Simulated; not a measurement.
# Al3Au: which structure is lowest, part 3 of 4

2 trial structures of Al3Au are relaxed, then compared.

DFT PBE, scalar-relativistic, plane waves, PAW. Earlier steps stand in the parts before.

## 9. Relaxing cell and atoms (candidate B)

The input, input.yaml:

```yaml
crystal:
  lattice:
    - [5.7797097469, 0.0, 0.0]
    - [-2.8898548734, 5.0053754673, 0.0]
    - [0.0, 0.0, 4.6391088367]
  atoms:
    - { symbol: Al, position: [0.833, 0.666, 0.25] }
    - { symbol: Al, position: [0.167, 0.833, 0.75] }
    - { symbol: Al, position: [0.334, 0.167, 0.25] }
    - { symbol: Al, position: [0.167, 0.334, 0.75] }
    - { symbol: Al, position: [0.833, 0.167, 0.25] }
    - { symbol: Al, position: [0.666, 0.833, 0.75] }
    - { symbol: Au, position: [0.3333333333, 0.6666666667, 0.25] }
    - { symbol: Au, position: [0.6666666667, 0.3333333333, 0.75] }
basis:
  ecutwfc: 420
kpoints:
  mp_grid: { grid: [6, 6, 8] }
hamiltonian:
  xc: pbe
scf:
  occupations: { method: gaussian, width: 0.1 }
output:
  forces: true
  stress: true
  eigenvalues: true
relax:
  adjacent_minimum: "off"
  f_tol: 0.01
  max_steps: 80
  cell: { stress_tol: 0.05 }
```

The run is started by

```
> dft run input.yaml --threads 1 --pin off --max-ram 2560MiB --backend cpu --events-out ev --progress --plain --runs-dir out
```

What it wrote:

```text
Warning: RAYON_NUM_THREADS=1 ignored (pool sized by the plan → 1); use --threads N
Engine: dft, aarch64-unknown-linux-gnu
Pseudopotentials: kind: paw
Pseudopotential: Al, paw, valence charge 3, recommended cutoff 420 eV (normal), Al.paw
Pseudopotential: Au, paw, valence charge 19, recommended cutoff 420 eV (normal), Au.paw
Functional definition: PBE
  parameter kappa = 0.804
  parameter beta = 0.06672455060314922
  exchange = pbe_x(kappa = kappa, mu = beta*pi^2/3)
  correlation = pbe_c(beta = beta)
Crystal: 8 atoms, lattice volume = 134.208 Å³
Basis set: ecut = 420 eV, 2643 PW (Γ), exchange–correlation on 80×80×64 points (8 copies of the dense FFT grid, shifted against one another)
Bands: 36, of which v1, the nominal top of the filled ones, is band 28 counted from 1 (27 counted from 0)
Symmetry: 24 space group operations
Space group: P63/mmc (ITA 194), of the structure as read, at distance tolerance 5.1e-5 Å
k-points: 35 of 288
Non-local potential: Al, projectors of the file, l = 0: 2, l = 1: 2, l = 2: 1
Non-local potential: Au, projectors of the file, l = 0: 3, l = 1: 2, l = 2: 2, l = 3: 1
PAW form: soft (Blöchl's): semilocal exchange-correlation on the pseudo side does not see the compensation charge
PAW one-centre angular grid: Al, 110 points (default); XC on 64 Gauss nodes
PAW one-centre angular grid: Au, 590 points (default); XC on 64 Gauss nodes
Initial density: superposition of atomic densities (neutral atoms: chi_scale 0, normalization atom), corrected by the library's trained network
Initial wavefunctions: pseudopotential atomic-orbital guess
Functional: x = pbe(κ = 0.804, μ = 0.2195149727645171), c = pbe(β = 0.06672455060314922)
SCF iter   1: F=—  HF=-29524.101217 eV  |F-HF|=—  |Δ(HF+E_count)|=         —  Δρ=4.61e-3  dr2=4.49e-2  ethr=1.77e-3  ⟨swp⟩=8.3  Hψ=5811  notcnv=0
preconditioner: auto → Kerker (q_TF=auto, 2.358 Å⁻¹)  [metal: Δε(μ)=0.015 eV  Ē_g=7.352 eV  σ=0.100 eV  W_gap=0.08  n_scr=26 (ndim 8)  ℏωp=20.3 eV  f_vac=0.000  D(μ)=3.80/eV (n_scr^D=26)]
SCF iter   2: F=—  HF=-29524.095149 eV  |F-HF|=—  |Δ(HF+E_count)|=   6.07e-3  Δρ=1.52e-3  dr2=3.68e-3  ethr=8.02e-5  ⟨swp⟩=2.8  Hψ=2206  notcnv=0  defer=1
SCF iter   3: F=—  HF=-29524.094848 eV  |F-HF|=—  |Δ(HF+E_count)|=   3.01e-4  Δρ=8.05e-4  dr2=8.80e-4  ethr=6.57e-6  ⟨swp⟩=1.3  Hψ=1350  notcnv=0  defer=1
SCF iter   4: F=—  HF=-29524.094754 eV  |F-HF|=—  |Δ(HF+E_count)|=   9.40e-5  Δρ=1.24e-4  dr2=2.06e-5  ethr=1.57e-6  ⟨swp⟩=2.4  Hψ=1996  notcnv=0  defer=1
SCF iter   5: F=—  HF=-29524.094929 eV  |F-HF|=—  |Δ(HF+E_count)|=   1.75e-4  Δρ=3.46e-5  dr2=1.64e-6  ethr=3.67e-8  ⟨swp⟩=2.2  Hψ=2032  notcnv=0  defer=1
SCF iter   6: F=-29524.094928 eV  HF=-29524.094928 eV  |F-HF|=5.73e-9  |Δ(HF+E_count)|=   3.03e-7  Δρ=3.25e-6  dr2=1.43e-8  ethr=1.79e-10  ⟨swp⟩=8.1  Hψ=6285  notcnv=0
SCF 1 converged in 6 iterations: F = -29524.094928 eV  dr2 = 1.43e-8
relax step   1: F+E_penalty+E_count = -29524.09492830 eV  Δ(F+E_penalty+E_count) = +0.000e0 eV  max|allowed force component| = 2.865e-1 eV/Å  Δτ_max = 0.0000 Å  P = +0.561 GPa  Ω = 134.208 Å³  (6 SCF iters, dr2 threshold 1.00e-7 eV, accepted)
Crystal: 8 atoms, lattice volume = 135.323 Å³
Basis set: ecut = 420 eV, 2667 PW (Γ), exchange–correlation on 80×80×64 points (8 copies of the dense FFT grid, shifted against one another)
Initial density: handed on by an earlier stage of this run
Initial wavefunctions: those handed on with the density
iter 1 solved again at ethr=6.02e-5 eV; its pass at ethr=3.10e-3 eV (dr2=3.37e-2 eV) is discarded
SCF iter   1: F=—  HF=-29524.127973 eV  |F-HF|=—  |Δ(HF+E_count)|=         —  Δρ=3.04e-3  dr2=3.43e-2  ethr=6.02e-5  ⟨swp⟩=1.1  Hψ=7083  notcnv=0
preconditioner: auto → Kerker (q_TF=auto, 2.355 Å⁻¹)  [metal: Δε(μ)=0.039 eV  Ē_g=7.222 eV  σ=0.100 eV  W_gap=0.21  n_scr=26 (ndim 8)  ℏωp=20.2 eV  f_vac=0.000  D(μ)=3.93/eV (n_scr^D=26)]
SCF iter   2: F=—  HF=-29524.122001 eV  |F-HF|=—  |Δ(HF+E_count)|=   5.97e-3  Δρ=1.83e-3  dr2=1.45e-2  ethr=6.02e-5  ⟨swp⟩=1.0  Hψ=1260  notcnv=0
SCF iter   3: F=—  HF=-29524.118142 eV  |F-HF|=—  |Δ(HF+E_count)|=   3.86e-3  Δρ=4.54e-4  dr2=4.43e-4  ethr=2.60e-5  ⟨swp⟩=2.0  Hψ=1556  notcnv=0
SCF iter   4: F=—  HF=-29524.118095 eV  |F-HF|=—  |Δ(HF+E_count)|=   4.74e-5  Δρ=1.18e-4  dr2=1.95e-5  ethr=7.90e-7  ⟨swp⟩=2.1  Hψ=1915  notcnv=0
SCF iter   5: F=—  HF=-29524.118092 eV  |F-HF|=—  |Δ(HF+E_count)|=   2.41e-6  Δρ=3.30e-5  dr2=1.54e-6  ethr=3.48e-8  ⟨swp⟩=2.1  Hψ=1839  notcnv=0
SCF iter   6: F=-29524.118092 eV  HF=-29524.118092 eV  |F-HF|=1.12e-7  |Δ(HF+E_count)|=   2.51e-7  Δρ=9.24e-6  dr2=1.40e-7  ethr=1.43e-9  ⟨swp⟩=6.2  Hψ=5218  notcnv=0
SCF 2 converged in 6 iterations: F = -29524.118092 eV  dr2 = 1.40e-7
relax step   2: F+E_penalty+E_count = -29524.11809195 eV  Δ(F+E_penalty+E_count) = -2.316e-2 eV  max|allowed force component| = 2.067e-1 eV/Å  Δτ_max = 0.0458 Å  P = -0.253 GPa  Ω = 135.323 Å³  energy of the carried Pulay correction = -4.599e-4 eV  (6 SCF iters, dr2 threshold 8.00e-7 eV, accepted)
Crystal: 8 atoms, lattice volume = 134.951 Å³
iter 1 solved again at ethr=1.37e-5 eV; its pass at ethr=3.10e-3 eV (dr2=7.65e-3 eV) is discarded
SCF iter   1: F=—  HF=-29524.133772 eV  |F-HF|=—  |Δ(HF+E_count)|=         —  Δρ=1.26e-3  dr2=8.35e-3  ethr=1.37e-5  ⟨swp⟩=2.2  Hψ=5880  notcnv=0
preconditioner: auto → Kerker (q_TF=auto, 2.356 Å⁻¹)  [metal: Δε(μ)=0.028 eV  Ē_g=7.244 eV  σ=0.100 eV  W_gap=0.16  n_scr=26 (ndim 8)  ℏωp=20.2 eV  f_vac=0.000  D(μ)=4.09/eV (n_scr^D=26)]
SCF iter   2: F=—  HF=-29524.132343 eV  |F-HF|=—  |Δ(HF+E_count)|=   1.43e-3  Δρ=7.87e-4  dr2=3.59e-3  ethr=1.37e-5  ⟨swp⟩=1.0  Hψ=1260  notcnv=0
SCF iter   3: F=—  HF=-29524.131343 eV  |F-HF|=—  |Δ(HF+E_count)|=   1.00e-3  Δρ=1.64e-4  dr2=4.40e-5  ethr=6.40e-6  ⟨swp⟩=2.1  Hψ=1638  notcnv=0
SCF iter   4: F=—  HF=-29524.131419 eV  |F-HF|=—  |Δ(HF+E_count)|=   7.67e-5  Δρ=5.07e-5  dr2=3.85e-6  ethr=7.86e-8  ⟨swp⟩=2.3  Hψ=2066  notcnv=0
SCF iter   5: F=-29524.131419 eV  HF=-29524.131419 eV  |F-HF|=6.41e-8  |Δ(HF+E_count)|=   3.24e-7  Δρ=1.34e-5  dr2=2.57e-7  ethr=1.43e-9  ⟨swp⟩=6.6  Hψ=5378  notcnv=0
SCF 3 converged in 5 iterations: F = -29524.131419 eV  dr2 = 2.57e-7
relax step   3: F+E_penalty+E_count = -29524.13141889 eV  Δ(F+E_penalty+E_count) = -1.333e-2 eV  max|allowed force component| = 2.150e-2 eV/Å  Δτ_max = 0.0189 Å  P = +0.002 GPa  Ω = 134.951 Å³  energy of the carried Pulay correction = -3.070e-4 eV  (5 SCF iters, dr2 threshold 8.00e-7 eV, accepted)
Crystal: 8 atoms, lattice volume = 135.006 Å³
iter 1 solved again at ethr=1.52e-6 eV; its pass at ethr=3.10e-3 eV (dr2=8.50e-4 eV) is discarded
SCF iter   1: F=—  HF=-29524.132292 eV  |F-HF|=—  |Δ(HF+E_count)|=         —  Δρ=4.45e-4  dr2=7.55e-4  ethr=1.52e-6  ⟨swp⟩=2.0  Hψ=6204  notcnv=0
preconditioner: auto → Kerker (q_TF=auto, 2.356 Å⁻¹)  [metal: Δε(μ)=0.016 eV  Ē_g=7.243 eV  σ=0.100 eV  W_gap=0.09  n_scr=26 (ndim 8)  ℏωp=20.2 eV  f_vac=0.000  D(μ)=4.28/eV (n_scr^D=26)]
SCF iter   2: F=—  HF=-29524.132176 eV  |F-HF|=—  |Δ(HF+E_count)|=   1.16e-4  Δρ=2.75e-4  dr2=2.90e-4  ethr=1.35e-6  ⟨swp⟩=1.0  Hψ=1260  notcnv=0
SCF iter   3: F=—  HF=-29524.132090 eV  |F-HF|=—  |Δ(HF+E_count)|=   8.59e-5  Δρ=4.85e-5  dr2=5.98e-6  ethr=5.18e-7  ⟨swp⟩=2.1  Hψ=1582  notcnv=0
SCF iter   4: F=—  HF=-29524.132158 eV  |F-HF|=—  |Δ(HF+E_count)|=   6.84e-5  Δρ=1.92e-5  dr2=5.84e-7  ethr=1.07e-8  ⟨swp⟩=2.1  Hψ=1989  notcnv=0
SCF iter   5: F=-29524.132158 eV  HF=-29524.132158 eV  |F-HF|=3.35e-8  |Δ(HF+E_count)|=   1.11e-7  Δρ=4.75e-6  dr2=5.76e-8  ethr=2.00e-10  ⟨swp⟩=6.3  Hψ=5008  notcnv=0
SCF 4 converged in 5 iterations: F = -29524.132158 eV  dr2 = 5.76e-8
relax step   4: F+E_penalty+E_count = -29524.13215806 eV  Δ(F+E_penalty+E_count) = -7.392e-4 eV  max|allowed force component| = 8.701e-3 eV/Å  Δτ_max = 0.0026 Å  P = -0.015 GPa  Ω = 135.006 Å³  energy of the carried Pulay correction = -3.295e-4 eV  (5 SCF iters, dr2 threshold 1.12e-7 eV, accepted)
iter 1 solved again at ethr=1.14e-6 eV; its pass at ethr=3.10e-3 eV (dr2=6.41e-4 eV) is discarded
SCF iter   1: F=—  HF=-29524.132562 eV  |F-HF|=—  |Δ(HF+E_count)|=         —  Δρ=4.16e-4  dr2=5.39e-4  ethr=1.14e-6  ⟨swp⟩=2.1  Hψ=6215  notcnv=0
preconditioner: auto → Kerker (q_TF=auto, 2.356 Å⁻¹)  [metal: Δε(μ)=0.005 eV  Ē_g=7.243 eV  σ=0.100 eV  W_gap=0.03  n_scr=26 (ndim 8)  ℏωp=20.2 eV  f_vac=0.000  D(μ)=4.40/eV (n_scr^D=26)]
SCF iter   2: F=—  HF=-29524.132480 eV  |F-HF|=—  |Δ(HF+E_count)|=   8.17e-5  Δρ=2.57e-4  dr2=2.12e-4  ethr=9.62e-7  ⟨swp⟩=1.0  Hψ=1260  notcnv=0
SCF iter   3: F=—  HF=-29524.132418 eV  |F-HF|=—  |Δ(HF+E_count)|=   6.19e-5  Δρ=3.22e-5  dr2=1.89e-6  ethr=3.79e-7  ⟨swp⟩=2.1  Hψ=1557  notcnv=0
SCF iter   4: F=—  HF=-29524.132471 eV  |F-HF|=—  |Δ(HF+E_count)|=   5.25e-5  Δρ=1.37e-5  dr2=3.18e-7  ethr=3.37e-9  ⟨swp⟩=2.0  Hψ=2157  notcnv=0
SCF iter   5: F=-29524.132471 eV  HF=-29524.132471 eV  |F-HF|=4.57e-9  |Δ(HF+E_count)|=   5.74e-8  Δρ=3.31e-6  dr2=1.60e-8  ethr=4.80e-11  ⟨swp⟩=3.5  Hψ=5344  notcnv=0
SCF 5 converged in 5 iterations: F = -29524.132471 eV  dr2 = 1.60e-8
relax step   5: F+E_penalty+E_count = -29524.13247069 eV  Δ(F+E_penalty+E_count) = -3.126e-4 eV  max|allowed force component| = 5.303e-4 eV/Å  Δτ_max = 0.0021 Å  P = -0.002 GPa  Ω = 135.006 Å³  energy of the carried Pulay correction = -3.293e-4 eV  (5 SCF iters, dr2 threshold 2.69e-8 eV, accepted)
Initial wavefunctions: pseudopotential atomic-orbital guess (no wavefunctions were taken with the density)
iter 1 solved again at ethr=3.04e-7 eV; its pass at ethr=3.10e-3 eV (dr2=1.70e-4 eV) is discarded
SCF iter   1: F=—  HF=-29524.132866 eV  |F-HF|=—  |Δ(HF+E_count)|=         —  Δρ=9.51e-5  dr2=4.46e-7  ethr=3.04e-7  ⟨swp⟩=3.0  Hψ=8755  notcnv=0
preconditioner: auto → Kerker (q_TF=auto, 2.356 Å⁻¹)  [metal: Δε(μ)=0.009 eV  Ē_g=7.242 eV  σ=0.100 eV  W_gap=0.05  n_scr=26 (ndim 8)  ℏωp=20.2 eV  f_vac=0.000  D(μ)=4.41/eV (n_scr^D=26)]
SCF iter   2: F=—  HF=-29524.132950 eV  |F-HF|=—  |Δ(HF+E_count)|=   8.40e-5  Δρ=4.83e-5  dr2=1.13e-7  ethr=7.96e-10  ⟨swp⟩=2.0  Hψ=1996  notcnv=0
SCF iter   3: F=—  HF=-29524.132957 eV  |F-HF|=—  |Δ(HF+E_count)|=   7.28e-6  Δρ=3.76e-6  dr2=4.49e-9  ethr=2.02e-10  ⟨swp⟩=2.4  Hψ=1880  notcnv=0
SCF iter   4: F=—  HF=-29524.132957 eV  |F-HF|=—  |Δ(HF+E_count)|=   3.36e-8  Δρ=5.35e-7  dr2=2.47e-10  ethr=8.03e-12  ⟨swp⟩=2.9  Hψ=2423  notcnv=0
SCF iter   5: F=-29524.132957 eV  HF=-29524.132957 eV  |F-HF|=1.82e-11  |Δ(HF+E_count)|=  5.09e-11  Δρ=1.80e-7  dr2=3.78e-11  ethr=1.00e-12  ⟨swp⟩=5.4  Hψ=4587  notcnv=0
SCF 6 converged in 5 iterations: F = -29524.132957 eV  dr2 = 3.78e-11
relax step   6: F+E_penalty+E_count = -29524.13295734 eV  Δ(F+E_penalty+E_count) = -4.867e-4 eV  max|allowed force component| = 4.939e-4 eV/Å  Δτ_max = 0.0000 Å  P = +0.002 GPa  Ω = 135.006 Å³  stress off target by 4.99e-2 GPa  SCF on the basis re-selected at this cell (its energy is not comparable with the rows above)  (5 SCF iters)
basis re-selected at this cell: Δ(F+E_penalty+E_count) = -4.867e-4 eV, ΔP = +0.003 GPa vs the last step (what re-selecting the basis moved, of the pressure what is left beyond the Pulay correction that the steps carried, after the strain that the cell walked since its last selection, with what the two solves' SCF thresholds leave and, on support functions, any second-order correction that the steps lacked; it is no measure of the basis error at this ecutwfc). This SCF's stress stands 4.99e-2 GPa from its target on what of the cell is left free (relax.cell.stress_tol is 5.00e-2 GPa) and its largest allowed force component is 4.94e-4 eV/Å (relax.f_tol is 1.00e-2 eV/Å): within both
SCF converged after 5 iterations
Free energy (F): -29524.132957 eV
Harris-Foulkes:  -29524.132957 eV  (|F-HF|=1.82e-11)
Internal energy: -29524.110932 eV  (E = F + TS)
E sigma→0 (E₀):  -29524.121945 eV
Entropy (-TS):   -0.022026 eV (-2.753 meV/atom)
Fermi energy:    11.504498 eV
--- Per-component energies (eV) ---
  E_band       = -681.739992
  E_kinetic    = 1343.587734
  E_local      = -6187.471322  (includes V_loc(G=0)·N_el)
  E_nonlocal   = 203.663759
  E_hartree    = 2712.768341
  E_xc         = -695.757182
  E_vxc        = -726.131535  (∫ρ·V_xc dr)
  E_paw        = -22213.885258  (= ΣΔE_a)
  E_vpaw       = -740.928202  (= ΣTr[D̂ρ^β])
  E_aug_tail   = 0.002834  (compensation charges beyond the density's cutoff)
  E_ewald      = -4687.019838
  E_smearing   = -0.022026  (= −TS)
  E_closure    = 0.000000  (closes the sum)
  Σ components = -29524.132957   (vs F -29524.132957, Δ=0.00e0)
--- Forces (eV/Å), atoms counted from 1 ---
  atom   1  Al    -0.00000000    -0.00049388     0.00000000
  atom   2  Al     0.00042771    -0.00024694    -0.00000000
  atom   3  Al     0.00042771     0.00024694    -0.00000000
  atom   4  Al     0.00000000     0.00049388    -0.00000000
  atom   5  Al    -0.00042771     0.00024694     0.00000000
  atom   6  Al    -0.00042771    -0.00024694     0.00000000
  atom   7  Au     0.00000000     0.00000000     0.00000000
  atom   8  Au    -0.00000000    -0.00000000    -0.00000000
  max |Σ_I F_I| component: 4.57e-18 eV/Å
--- Stress (GPa, compression-positive) ---
       -0.022317      -0.000000       0.000000
       -0.000000      -0.022317      -0.000000
       -0.000000      -0.000000       0.049929
  P = ⅓ Tr σ = 0.0018 GPa (0.018 kbar)
--- Band table (eV; the first three rows and the last of 35) ---
  k-point 0: bands = ["-95.1704", "-95.1704", "-46.5881", "-46.5881", "-46.5872", "-46.5872", "-46.5779", "-46.5770", "0.2779", "4.2823", "4.6609", "4.6609", "5.3892", "5.5625", "5.5625", "5.7729", "5.7729", "6.2354", "6.2354", "6.8897", "7.1533", "7.1760", "7.4363", "7.4363", "8.3948", "8.3948", "9.7021", "12.6865", "12.6865", "12.8614", "13.1439", "13.1439", "13.5275", "13.8537", "14.0477", "14.0477"]
  k-point 1: bands = ["-95.1704", "-95.1704", "-46.5880", "-46.5880", "-46.5872", "-46.5872", "-46.5779", "-46.5771", "0.3878", "4.2099", "4.6821", "4.6821", "5.4494", "5.4494", "5.4816", "5.8004", "5.8004", "6.0575", "6.3116", "6.3116", "7.1971", "7.5259", "7.5259", "7.7772", "8.3987", "8.3987", "10.2440", "11.5198", "12.0193", "12.0193", "12.3888", "12.7513", "12.7513", "14.9393", "14.9393", "15.0896"]
  k-point 2: bands = ["-95.1704", "-95.1704", "-46.5879", "-46.5879", "-46.5873", "-46.5873", "-46.5779", "-46.5772", "0.7149", "3.7200", "4.7382", "4.7382", "5.2446", "5.2446", "5.6582", "5.7374", "5.8886", "5.8886", "6.3860", "6.3860", "7.2599", "7.7850", "7.7850", "8.0228", "8.4088", "8.4088", "10.1432", "10.8303", "11.2046", "11.2046", "11.6606", "11.9780", "11.9780", "16.4436", "16.4436", "16.9141"]
  k-point 34: bands = ["-95.1704", "-95.1704", "-46.5877", "-46.5877", "-46.5876", "-46.5876", "-46.5775", "-46.5775", "3.5351", "3.5351", "3.7611", "3.7611", "4.1490", "4.1490", "5.6703", "5.6703", "5.9117", "5.9117", "6.1221", "6.1221", "6.5410", "6.5410", "6.9381", "6.9381", "10.3069", "10.3069", "11.2556", "11.2556", "11.3992", "11.3992", "15.2584", "15.2584", "15.6439", "15.6439", "15.8060", "15.8060"]
--- Relaxed structure (5 steps of the walk, 5 accepted, 1 SCFs on fresh bases) ---
  F+E_penalty+E_count = -29524.13295734 eV   max|allowed force component| = 4.939e-4 eV/Å   (the final SCF, on the basis selected at the relaxed cell)
  cell:  # Å, volume = 135.0055 Å³
    - [5.739161627460839, -2.866492364288846e-11, 0.0]
    - [-2.8695808137055945, 4.970259765820261, 0.0]
    - [0.0, 0.0, 4.732863282960402]
  atoms:
    - { symbol: Al, position: [0.8352194134136338, 0.670438826827268, 0.25000000000000006] }
    - { symbol: Al, position: [0.16478058658636613, 0.8352194134136338, 0.75] }
    - { symbol: Al, position: [0.32956117317273237, 0.16478058658636613, 0.25000000000000006] }
    - { symbol: Al, position: [0.16478058658636618, 0.32956117317273237, 0.75] }
    - { symbol: Al, position: [0.835219413413634, 0.16478058658636618, 0.25000000000000006] }
    - { symbol: Al, position: [0.6704388268272679, 0.8352194134136338, 0.75] }
    - { symbol: Au, position: [0.3333333333333333, 0.6666666666666667, 0.25000000000000006] }
    - { symbol: Au, position: [0.666666666666667, 0.3333333333333333, 0.75] }
```

It took 1.8 min on 1 thread of Arm Neoverse N1, shared host; peak memory 0.45 GiB.

The steps of the relaxation:

```csv
step,E - E(step 1) (eV/cell),largest force component (eV/Å),pressure (GPa),volume (Å³)
1,0.0000,0.2865,0.56,134.21
2,-0.0232,0.2067,-0.25,135.32
3,-0.0365,0.0215,0.00,134.95
4,-0.0372,0.0087,-0.01,135.01
5,-0.0375,0.0005,0.00,135.01
6,-0.0380,0.0005,0.00,135.01
```

Step 1 is the start. Step 6 repeats the geometry before it on a plane-wave basis chosen anew for that cell, so its energy need not be comparable with the rows above.

|  | before | after | change |
| --- | --- | --- | --- |
| a (Å) | 5.780 | 5.739 | -0.7 % |
| b (Å) | 5.780 | 5.739 | -0.7 % |
| c (Å) | 4.639 | 4.733 | +2.0 % |
| volume (Å³/atom) | 16.78 | 16.88 | +0.6 % |
| shortest distance (Å) | 2.855 | 2.837 | -0.6 % |
| space group (0.01 Å) | P6_3/mmc | P6_3/mmc | same |

Forces and stress were held to the start's 24 operations: a distortion of lower symmetry was not tested.

## 10. Changing settings: pseudopotentials.kind paw, pseudopotentials.source jth, hubbard.sites [{species: Au, l: d, u_eff: 4.0}], hubbard.double_counting amf, occupations.method methfessel_paxton, occupations.width 0.005, ecutwfc left out

The input, input.yaml:

```yaml
crystal:
  lattice:
    - [5.7391616275, 0.0, 0.0]
    - [-2.8695808137, 4.9702597658, 0.0]
    - [0.0, 0.0, 4.732863283]
  atoms:
    - { symbol: Al, position: [0.8352194134, 0.6704388268, 0.25] }
    - { symbol: Al, position: [0.1647805866, 0.8352194134, 0.75] }
    - { symbol: Al, position: [0.3295611732, 0.1647805866, 0.25] }
    - { symbol: Al, position: [0.1647805866, 0.3295611732, 0.75] }
    - { symbol: Al, position: [0.8352194134, 0.1647805866, 0.25] }
    - { symbol: Al, position: [0.6704388268, 0.8352194134, 0.75] }
    - { symbol: Au, position: [0.3333333333, 0.6666666667, 0.25] }
    - { symbol: Au, position: [0.6666666667, 0.3333333333, 0.75] }
kpoints:
  mp_grid: { grid: [6, 6, 8] }
hamiltonian:
  xc: pbe
  pseudopotentials: { kind: paw, source: jth }
  hubbard: { sites: [{ species: Au, l: d, u_eff: 4.0 }], double_counting: amf }
scf:
  occupations: { method: methfessel_paxton, width: 0.005 }
output:
  forces: true
  eigenvalues: true
  stress: true
```

The run is started by

```
> dft run input.yaml --threads 1 --pin off --max-ram 2560MiB --backend cpu --events-out ev --progress --plain --runs-dir out
```

What it wrote (excerpt; [...] marks lines left out):

```text
Warning: <dir> the checks of this Al dataset prove no rule for summing its radial tables, as where they were carried onto another mesh than they were made on, and Gregory's rule is taken, under which a leading mesh point left out moves its sums only by what lay on the interval it spanned. [...]
Warning: <dir> the checks of this Au dataset prove no rule for summing its radial tables, as where they were carried onto another mesh than they were made on, and Gregory's rule is taken, under which a leading mesh point left out moves its sums only by what lay on the interval it spanned. [...]
Warning: RAYON_NUM_THREADS=1 ignored (pool sized by the plan → 1); use --threads N
[...]
--- Forces (eV/Å), atoms counted from 1 ---
  atom   1  Al    -0.00000000    -0.03384805     0.00000000
  atom   2  Al     0.02931327    -0.01692402     0.00000000
  atom   3  Al     0.02931327     0.01692402     0.00000000
  atom   4  Al     0.00000000     0.03384805     0.00000000
  atom   5  Al    -0.02931327     0.01692402     0.00000000
  atom   6  Al    -0.02931327    -0.01692402     0.00000000
  atom   7  Au     0.00000000    -0.00000000     0.00000000
  atom   8  Au    -0.00000000     0.00000000     0.00000000
[...]
--- Stress (GPa, compression-positive) ---
       -0.193182       0.000000       0.000000
        0.000000      -0.193182       0.000000
        0.000000       0.000000       0.283186
  P = ⅓ Tr σ = -0.0344 GPa (-0.344 kbar)
--- Band table (eV; the first three rows and the last of 35) ---
[... band rows left out ...]
[...]
Occupation matrices written to <dir>
```

Run time: 59 s. Hardware: 1 thread of Arm Neoverse N1, shared host; peak memory 0.83 GiB.

```
    run     ending   energy change  pressure (GPa)  gap (eV)  force (eV/Å)  cycles     time
 step 9  converged               -             0.0      0.00          0.00       -  1.8 min
variant  converged  not comparable             0.0      0.00          0.03      10     59 s
```

After a change of potentials the difference of the totals has no physical meaning; the largest force goes from 0.00 to 0.03 eV/Å. The Hubbard U, smearing and cutoff changed too.

(Continued in part 4 of 4.)
